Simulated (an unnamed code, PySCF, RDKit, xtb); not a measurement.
**Solving N2Se, step by step**

Only the formula N2Se is given. Aim: find the structure of lowest free energy at 298.15 K, then its properties.

The funnel: GFN2-xTB relaxations, single points with a density functional, relaxations at PBE0-D3(BJ)/def2-SVP, harmonic vibrations, and a last energy at a higher level. All values are calculated.

4 further runs of the same task are left out: 4 set aside as unsound or not needed.

**1. Possible bonding patterns**

A program enumerates the bonding patterns with one Lewis structure each (two rings at most, one unusual centre or charged pair), with their diastereomers. O–O, O–halogen and N–halogen bonds and N–N–N chains are not drawn. That gives 3 candidates.

```tsv
label	SMILES	spin
c110	N#[N+][Se-]	singlet
c369	N#[Se]#N	singlet
c689	N1=N[Se]1	singlet
```

Candidates are built by distance geometry, with a force field where one applies, in up to four conformers (letters a to d). 2 starts with atoms placed at random are added, to find patterns that the rules miss.

**2. Search with GFN2-xTB**

All 5 starts are relaxed the same way. One of them, c240 (atoms placed at random), in full:

Input file start.xyz:

```xyz
3
c240
N     -0.142060     0.823270     0.593200
N     -1.012980    -0.773470    -0.476030
Se     0.203260    -0.712830     1.236590
```

On the command line:

```console
$ xtb start.xyz --gfn 2 --opt
```

Output, cut to the lines that bear on the results:

```text
* xtb version 6.7.1
[...]
          :  # basis functions                  18          :
[...]
          :  # electrons                        16          :
[...]
          :  Hamiltonian                  GFN2-xTB          :
[...]
          :  net charge                          0          :
          :  unpaired electrons                  0          :
[...]
   *** convergence criteria satisfied after 18 iterations ***
[...]
   *** GEOMETRY OPTIMIZATION CONVERGED AFTER 14 ITERATIONS ***
[...]
   *** convergence criteria satisfied after 3 iterations ***
[...]
         ::                     SUMMARY                     ::
         :::::::::::::::::::::::::::::::::::::::::::::::::::::
         :: total energy              -8.921025875539 Eh    ::
         :: gradient norm              0.000937936620 Eh/a0 ::
         :: HOMO-LUMO gap              1.125307171127 eV    ::
         ::.................................................::
         :: SCC energy                -8.973924112653 Eh    ::
         :: -> isotropic ES            0.000031978462 Eh    ::
         :: -> anisotropic ES          0.001218751310 Eh    ::
         :: -> anisotropic XC          0.015352321697 Eh    ::
         :: -> dispersion             -0.001384380447 Eh    ::
         :: repulsion energy           0.052898237114 Eh    ::
         :: add. restraining           0.000000000000 Eh    ::
         :: total charge              -0.000000000000 e     ::
         :::::::::::::::::::::::::::::::::::::::::::::::::::::
[...]
         8        2.0000           -0.3921934             -10.6721 (HOMO)
         9                         -0.3508391              -9.5468 (LUMO)
[...]
     #   Z          covCN         q      C6AA      α(0)
     1   7 N        1.867     0.011    21.760     6.914
     2   7 N        1.877     0.030    21.398     6.857
     3  34 Se       1.783    -0.041   236.989    26.826
[...]
     #   Z sym  total        # sym  WBO       # sym  WBO       # sym  WBO
 ---------------------------------------------------------------------------
     1   7 N    3.146 --     2 N    2.208     3 Se   0.938
     2   7 N    3.163 --     1 N    2.208     3 Se   0.955
     3  34 Se   1.893 --     2 N    0.955     1 N    0.938
 ---------------------------------------------------------------------------
[...]
molecular dipole:
                 x           y           z       tot (Debye)
 q only:       -0.072       0.061      -0.108
   full:        0.017      -0.027       0.026       0.104
molecular quadrupole (traceless):
[...]
          | TOTAL ENERGY               -8.921025875539 Eh   |
          | GRADIENT NORM               0.000937936620 Eh/α |
          | HOMO-LUMO GAP               1.125307171127 eV   |
           -------------------------------------------------
[...]
```

**3. Distinct minima at GFN2-xTB**

5 of the 5 relaxations converged; 2 ended on a minimum already found. 3 distinct structures remain:

```tsv
label	start	SMILES after	spin	energy (kcal/mol)
c110a	drawn	[N][N][Se] ‡	singlet	0.0
c809	random and drawn	N1=N[Se]1	singlet	40.0
c369a	drawn	N#[Se]#N	singlet	109.1
```

‡ marks the bonded skeleton alone, with all bonds drawn single: no Lewis structure was assigned that passes a check against the bond lengths.

**4. Second filter: single points**

A choice of the minima (the low ones first, few conformers of a pattern, up to a cap) and the lowest that fell apart get a single point at r2SCAN-D4/def2-SVP on the tight-binding geometry, and one at HF/STO-3G for comparison. The lowest singlets are also tried as triplets at the same geometry (label ending in t). The first, c110a:

Input file input.yaml:

```yaml
crystal:
  periodic: [false, false, false]
  atoms:
    - {symbol: "N", position_ang: [0.783737, 1.090598, -0.298597]}
    - {symbol: N, position_ang: [0.506339, 0.020375, -0.070333]}
    - {symbol: Se, position_ang: [0.105171, -1.526776, 0.259596]}
basis:
  gaussian: {orbitals: def2-SVP}
scf: {lower_state_search: off}
hamiltonian: {xc: {name: r2SCAN}, dispersion: d4}
```

On the command line:

```console
$ dft run input.yaml --threads 1 --pin off --max-ram 2610MiB --events-out events.jsonl --progress --plain --runs-dir runs
```

Output, cut to the lines that bear on the results:

```text
Warning: RAYON_NUM_THREADS=1 ignored (pool sized by the plan → 1); use --threads N
Functional definition: r2SCAN
  name "r2SCAN"
[...]
690 factors; their error is unknown
[...]
mean field -68316.51364724 eV, -2510.5855699398 hartree, gradient 7.8e-6 eV, S^2 0.000000; 0 other end points of the search recorded, 0 dependent functions left out
reference -68316.51365207 eV, -2510.5855701176 hartree; 24, 24 occupied and 36, 36 virtual orbitals, 690 factors
Total energy: -68316.52529914 eV, -2510.5859981392 hartree
Checks for a lower state left out: stability, starts, cluster_reference, orbital_swaps, neighbouring_geometries, increment
```

Run time: 1.2 s. Hardware: 1 thread of Intel Xeon Platinum 8259CL at 2.50GHz (Skylake/Cascade Lake), shared host.

Relative energies in kcal/mol, each column from its lowest structure that stays in one piece:

```tsv
label	SMILES	spin	GFN2-xTB	HF/STO-3G	r2SCAN-D4/def2-SVP
c110a	[N][N][Se] ‡	singlet	0.0	0.0	0.0
c809	N1=N[Se]1	singlet	40.0	26.6	37.4
c110at	[N][N][Se] ‡	triplet	–	–	89.3
c809t	N1=N[Se]1	triplet	–	–	94.8
c369a	N#[Se]#N	singlet	109.1	247.2	125.9
c369at	N#[Se]#N	triplet	–	–	180.8
```

‡ marks the bonded skeleton alone, with all bonds drawn single: no Lewis structure was assigned that passes a check against the bond lengths.

**5. Relaxing the best candidates**

3 candidates are relaxed at PBE0-D3(BJ)/def2-SVP (chosen among the lowest in one piece, with other spins of them); 1 did not finish. The first, c110a:

Input file calc.py:

```python
from pyscf import gto, dft
from pyscf.geomopt.geometric_solver import kernel as optimise

mol = gto.M(
    atom=[
    ('N', (0.783737, 1.090598, -0.298597)),
    ('N', (0.506339, 0.020375, -0.070333)),
    ('Se', (0.105171, -1.526776, 0.259596)),
],
    basis='def2-svp',
    verbose=3,
    spin=0,
    max_memory=1860,
)

calc0 = dft.RKS(mol, xc='pbe0')
calc0 = calc0.density_fit(auxbasis='def2-universal-jkfit')
calc0.max_cycle = 100
calc0.conv_tol = 1e-10
calc0.grids.level = 4
calc0.disp = 'd3bj'
converged, mol_eq = optimise(calc0, maxsteps=100, convergence_set='GAU_TIGHT')
print('converged:', converged)
print(mol_eq.tostring())

calc0.reset(mol_eq)
mol = mol_eq
calc0.kernel()
if not calc0.converged:
    calc0 = calc0.newton().run(calc0.mo_coeff, calc0.mo_occ)
etot = calc0.e_tot
print(f'total energy: {etot:.8f} hartree')
```

On the command line:

```console
$ OMP_NUM_THREADS=1 python calc.py
```

Output:

```text
#|     Arguments passed to driver run_optimizer():      |#
convergence_set           GAU_TIGHT
maxiter                   100
----------------------------------------------------------
Custom engine selected.
Bonds will be generated from interatomic distances less than 1.20 times sum of covalent radii
9 internal coordinates being used (instead of 9 Cartesians)
Internal coordinate system (atoms numbered from 1):
Distance 1-2
Distance 2-3
LinearAngleX 1-2-3
LinearAngleY 1-2-3
Translation-X 1-3
Translation-Y 1-3
Translation-Z 1-3
Rotation-A 1-3
Rotation-B 1-3
Rotation-C 1-3
> ===== Optimization Info: ====
> Job type: Energy minimization
> Maximum number of optimization cycles: 100
> Initial / maximum trust radius (Angstrom): 0.100 / 0.300
> Convergence Criteria:
> Will converge when all 5 criteria are reached:
>  |Delta-E| < 1.00e-06
>  RMS-Grad  < 1.00e-05
>  Max-Grad  < 1.50e-05
>  RMS-Disp  < 4.00e-05
>  Max-Disp  < 6.00e-05
> === End Optimization Info ===

Geometry optimization cycle 1
Cartesian coordinates (Angstrom)
 Atom        New coordinates             dX        dY        dZ
   N   0.783737   1.090598  -0.298597    0.000000  0.000000  0.000000
   N   0.506339   0.020375  -0.070333    0.000000  0.000000  0.000000
  Se   0.105171  -1.526776   0.259596    0.000000  0.000000  0.000000

WARN: Mole.unit (angstrom) is changed to Bohr

converged SCF energy = -2510.23875862984
--------------- DFRKS_Scanner gradients ---------------
         x                y                z
0 N    -0.0002515073    -0.0009483059     0.0002021725
1 N    -0.0197893611    -0.0763770384     0.0162981603
2 Se     0.0200412479     0.0773261389    -0.0165003282
----------------------------------------------
cycle 1: E = -2510.23875863  dE = -2510.24  norm(grad) = 0.114651
Step    0 : Gradient = 6.619e-02/8.157e-02 (rms/max) Energy = -2510.2387586298
Hessian Eigenvalues: 5.00000e-02 5.00000e-02 5.00000e-02 ... 2.50000e-01 4.54945e-01 1.50508e+00

Geometry optimization cycle 2
Cartesian coordinates (Angstrom)
 Atom        New coordinates             dX        dY        dZ
   N   0.791478   1.120775  -0.305228    0.007741  0.030177 -0.006631
   N   0.514032   0.050237  -0.076757    0.007693  0.029862 -0.006424
  Se   0.089724  -1.586840   0.272651   -0.015447 -0.060064  0.013055
converged SCF energy = -2510.24630032693
--------------- DFRKS_Scanner gradients ---------------
         x                y                z
0 N     0.0034798633     0.0134297282    -0.0028630504
1 N    -0.0057952323    -0.0223811242     0.0047820659
2 Se     0.0023174944     0.0089524027    -0.0019174607
----------------------------------------------
cycle 2: E = -2510.24630033  dE = -0.0075417  norm(grad) = 0.0291071
Step    1 : Displace = 4.481e-02/6.337e-02 (rms/max) Trust = 1.000e-01 (=) Grad = 1.681e-02/2.361e-02 (rms/max) E (change) = -2510.2463003269 (-7.542e-03) Quality = 1.031
Hessian Eigenvalues: 5.00000e-02 5.00000e-02 5.00000e-02 ... 2.50000e-01 3.96446e-01 1.52832e+00

Geometry optimization cycle 3
Cartesian coordinates (Angstrom)
 Atom        New coordinates             dX        dY        dZ
   N   0.791578   1.121459  -0.305601    0.000099  0.000684 -0.000373
   N   0.515553   0.056276  -0.078111    0.001521  0.006039 -0.001354
  Se   0.088027  -1.593600   0.274322   -0.001697 -0.006760  0.001671
converged SCF energy = -2510.24654386641
--------------- DFRKS_Scanner gradients ---------------
         x                y                z
0 N     0.0004428841     0.0017054524    -0.0003597601
1 N    -0.0011818878    -0.0045711218     0.0009792791
2 Se     0.0007413613     0.0028662283    -0.0006177082
----------------------------------------------
cycle 3: E = -2510.24654387  dE = -0.000243539  norm(grad) = 0.00596922
Step    2 : Displace = 5.553e-03/7.150e-03 (rms/max) Trust = 1.414e-01 (+) Grad = 3.446e-03/4.822e-03 (rms/max) E (change) = -2510.2465438664 (-2.435e-04) Quality = 1.242
Hessian Eigenvalues: 4.99983e-02 5.00000e-02 5.00000e-02 ... 2.50000e-01 2.95310e-01 1.54702e+00

Geometry optimization cycle 4
Cartesian coordinates (Angstrom)
 Atom        New coordinates             dX        dY        dZ
   N   0.791743   1.122460  -0.306091    0.000165  0.001001 -0.000490
   N   0.516062   0.058429  -0.078644    0.000509  0.002153 -0.000533
  Se   0.087250  -1.596780   0.275266   -0.000778 -0.003179  0.000944
converged SCF energy = -2510.24656338138
--------------- DFRKS_Scanner gradients ---------------
         x                y                z
0 N    -0.0001138274    -0.0004458715     0.0001004623
1 N     0.0000310606     0.0001147523    -0.0000228257
2 Se     0.0000852281     0.0003315218    -0.0000756905
----------------------------------------------
cycle 4: E = -2510.24656338  dE = -1.9515e-05  norm(grad) = 0.000599503
Step    3 : Displace = 2.442e-03/3.385e-03 (rms/max) Trust = 2.000e-01 (+) Grad = 3.461e-04/4.710e-04 (rms/max) E (change) = -2510.2465633814 (-1.951e-05) Quality = 1.071
Hessian Eigenvalues: 4.99793e-02 5.00000e-02 5.00000e-02 ... 2.50000e-01 2.63890e-01 1.60334e+00

Geometry optimization cycle 5
Cartesian coordinates (Angstrom)
 Atom        New coordinates             dX        dY        dZ
   N   0.791729   1.122696  -0.306361   -0.000014  0.000236 -0.000270
   N   0.516066   0.058584  -0.078733    0.000004  0.000155 -0.000089
  Se   0.087173  -1.597185   0.275556   -0.000077 -0.000405  0.000290
converged SCF energy = -2510.24656367148
--------------- DFRKS_Scanner gradients ---------------
         x                y                z
0 N    -0.0000220059    -0.0000919956     0.0000249508
1 N     0.0000189186     0.0000688506    -0.0000132747
2 Se     0.0000055616     0.0000235492    -0.0000097146
----------------------------------------------
cycle 5: E = -2510.24656367  dE = -2.90094e-07  norm(grad) = 0.000124597
Step    4 : Displace = 3.246e-04/4.547e-04 (rms/max) Trust = 2.828e-01 (+) Grad = 7.194e-05/9.783e-05 (rms/max) E (change) = -2510.2465636715 (-2.901e-07) Quality = 1.123
Hessian Eigenvalues: 4.89897e-02 5.00000e-02 5.00000e-02 ... 2.50000e-01 2.62923e-01 1.46782e+00

Geometry optimization cycle 6
Cartesian coordinates (Angstrom)
 Atom        New coordinates             dX        dY        dZ
   N   0.791654   1.122702  -0.306585   -0.000075  0.000005 -0.000224
   N   0.516028   0.058580  -0.078788   -0.000038 -0.000004 -0.000055
  Se   0.087196  -1.597201   0.275765    0.000023 -0.000016  0.000209
converged SCF energy = -2510.24656368061
--------------- DFRKS_Scanner gradients ---------------
         x                y                z
0 N     0.0000017133    -0.0000005961     0.0000054323
1 N     0.0000025540     0.0000060227     0.0000000592
2 Se    -0.0000017921    -0.0000050080    -0.0000035315
----------------------------------------------
cycle 6: E = -2510.24656368  dE = -9.12951e-09  norm(grad) = 1.07871e-05
Step    5 : Displace = 3.448e-05/4.449e-05 (rms/max) Trust = 3.000e-01 (+) Grad = 6.228e-06/6.542e-06 (rms/max) E (change) = -2510.2465636806 (-9.130e-09) Quality = 1.379
Hessian Eigenvalues: 4.89897e-02 5.00000e-02 5.00000e-02 ... 2.50000e-01 2.62923e-01 1.46782e+00
Converged! =D

converged: True
N           0.79165424        1.12270151       -0.30658545
N           0.51602839        0.05857951       -0.07878834
Se          0.08719559       -1.59720071        0.27576466
converged SCF energy = -2510.2465636807
total energy: -2510.24656368 hartree
```

Energy change by step (eV): 0.0000, -0.2052, -0.2118, -0.2124, -0.2124, -0.2124.

After the run. Bond lengths: N1–N2 1.123 Å, N2–Se3 1.747 Å. Angles: N1–N2–Se3 180.0°.

**6. Ranking at PBE0-D3(BJ)/def2-SVP**

```tsv
label	spin	r2SCAN-D4/def2-SVP (kcal/mol)	PBE0-D3(BJ)/def2-SVP, relaxed (kcal/mol)
c110a	singlet	0.0	0.0
c809	singlet	37.4	35.9
```

c110a: Bond lengths: N1–N2 1.123 Å, N2–Se3 1.747 Å. Angles: N1–N2–Se3 180.0°.

c809: Bond lengths: N1–N2 1.147 Å, N1–Se3 2.096 Å. Angles: N2–N1–Se3 74.1°.

**7. Are they minima? Harmonic frequencies**

The lowest few in one piece go on as finalists. Harmonic vibrations at PBE0-D3(BJ)/def2-SVP test each finalist and give the zero-point energy and the thermal terms. The first, c110a:

Input file input.yaml:

```yaml
crystal:
  periodic: [false, false, false]
  atoms:
    - {symbol: "N", position_ang: [0.000000, 0.000000, -1.330653]}
    - {symbol: "N", position_ang: [0.000000, 0.000000, -0.208060]}
    - {symbol: Se, position_ang: [0.000000, 0.000000, 1.538713]}
basis:
  gaussian: {orbitals: def2-SVP}
hamiltonian: {xc: {name: PBE0}, dispersion: d3bj}
scf: {lower_state_search: "off"}
phonons: {}
```

On the command line:

```console
$ dft run input.yaml --threads 1 --pin off --max-ram 2610MiB --events-out events.jsonl --progress --plain --runs-dir runs
```

Output, cut to the lines that bear on the results:

```text
Warning: RAYON_NUM_THREADS=1 ignored (pool sized by the plan → 1); use --threads N
Functional definition: PBE0
  name "PBE0"
[...]
644 factors; integrals over basis functions are off by at most 4.6e-4 eV
[...]
mean field -68307.24373140 eV, -2510.2449068163 hartree, gradient 5.8e-6 eV, S^2 0.000000; 0 other end points of the search recorded, 0 dependent functions left out
[...]
reference -68307.24374472 eV, -2510.2449073056 hartree; 24, 24 occupied and 36, 36 virtual orbitals, 644 factors
[...]
644 factors; integrals over basis functions are off by at most 4.6e-4 eV
mean field -68307.24372367 eV, -2510.2449065323 hartree, gradient 2.5e-6 eV, S^2 0.000000; 0 other end points of the search recorded, 0 dependent functions left out
[...]
reference -68307.24373699 eV, -2510.2449070217 hartree; 24, 24 occupied and 36, 36 virtual orbitals, 644 factors
[...]
644 factors; integrals over basis functions are off by at most 4.6e-4 eV
[...]
reference -68307.24367718 eV, -2510.2449048238 hartree; 24, 24 occupied and 36, 36 virtual orbitals, 644 factors
[...]
644 factors; integrals over basis functions are off by at most 4.6e-4 eV
mean field -68307.24364139 eV, -2510.2449035083 hartree, gradient 8.1e-7 eV, S^2 0.000000; 0 other end points of the search recorded, 0 dependent functions left out
[...]
reference -68307.24365470 eV, -2510.2449039975 hartree; 24, 24 occupied and 36, 36 virtual orbitals, 644 factors
Total energy: -68307.28898838 eV, -2510.2465699794 hartree
Atom 0 at     0.000000     0.000000    -1.330653 Å, force    -0.000000     0.000000    -0.000468 eV/Å
Atom 1 at     0.000000     0.000000    -0.208060 Å, force     0.000000    -0.000000     0.000431 eV/Å
Atom 2 at     0.000000     0.000000     1.538713 Å, force    -0.000000     0.000000     0.000037 eV/Å
Dipole moment:    -0.000000    -0.000000     0.063860 e Å
Vibrations: 425.65 425.65 573.35 2277.33 cm⁻¹, zero-point energy 0.229493 eV
Checks for a lower state left out: stability, starts, cluster_reference, orbital_swaps, neighbouring_geometries, increment
```

Run time: 25 s. Hardware: 1 thread of Intel Xeon Platinum 8259CL at 2.50GHz (Skylake/Cascade Lake), shared host.

**8. Zero-point energy and free-energy terms**

At 298.15 K and 1 atm, ideal gas, rigid rotor and harmonic oscillator:

```tsv
label	SMILES	spin	point group	lowest mode (cm⁻¹)	zero-point (kcal/mol)	G − E (kcal/mol)
c110a	[N][N][Se] ‡	singlet	C∞v	426	5.3	-9.6
c809	N1=N[Se]1	singlet	C2v	317	4.0	-12.2
```

‡ marks the bonded skeleton alone, with all bonds drawn single: no Lewis structure was assigned that passes a check against the bond lengths.

**9. The final energy**

Single points at CCSD(T)/def2-TZVPP on the refined geometries decide the order.

c110a, CCSD(T)/def2-TZVPP:

Input file input.yaml:

```yaml
basis:
  gaussian: {orbitals: def2-TZVPP}
crystal:
  periodic: [false, false, false]
  atoms:
    - {symbol: "N", position_ang: [0.000000, 0.000000, -1.330653]}
    - {symbol: "N", position_ang: [0.000000, 0.000000, -0.208060]}
    - {symbol: Se, position_ang: [0.000000, 0.000000, 1.538713]}
correlation: {method: ccsd_t, frozen_orbitals: {"N": 1, Se: 9}}
```

On the command line:

```console
$ dft run input.yaml --threads 1 --pin off --max-ram 2610MiB --events-out events.jsonl --progress --plain --runs-dir runs
```

Output, cut to the lines that bear on the results:

```text
Warning: RAYON_NUM_THREADS=1 ignored (pool sized by the plan → 1); use --threads N
Functional definition: HF
  name "HF"
[...]
727 factors; integrals over basis functions are off by at most 1.1e-3 eV
[...]
mean field -68266.66489452 eV, -2508.7536620662 hartree, gradient 7.3e-6 eV, S^2 0.000000; 0 other end points of the search recorded, 0 dependent functions left out; unrestricted orbitals would lower it
11 core orbitals not correlated: weight in the atoms' cores, before any rotation towards them, 1.000 or more for the frozen orbitals, at most 0.000 for the correlated occupied ones
reference -68266.66489452 eV, -2508.7536620662 hartree; 13, 13 occupied and 86, 86 virtual orbitals, 727 factors
second order -17.91504317 eV of doubles, -0.00000000 eV of singles
cycle   1  -16.86216125 eV  change     1.1e0 eV  update   1.4e-1
[...]
cycle  11  -17.68188707 eV  change    1.1e-5 eV  update   4.3e-6
perturbative correction -0.95149217 eV, -0.0349666925 hartree
Total energy: -68285.29827377 eV, -2509.4384261234 hartree
```

Run time: 8.7 s. Hardware: 1 thread of Intel Xeon Platinum 8259CL at 2.50GHz (Skylake/Cascade Lake), shared host; peak memory 0.37 GiB.

(Continued in part 2 of 2.)
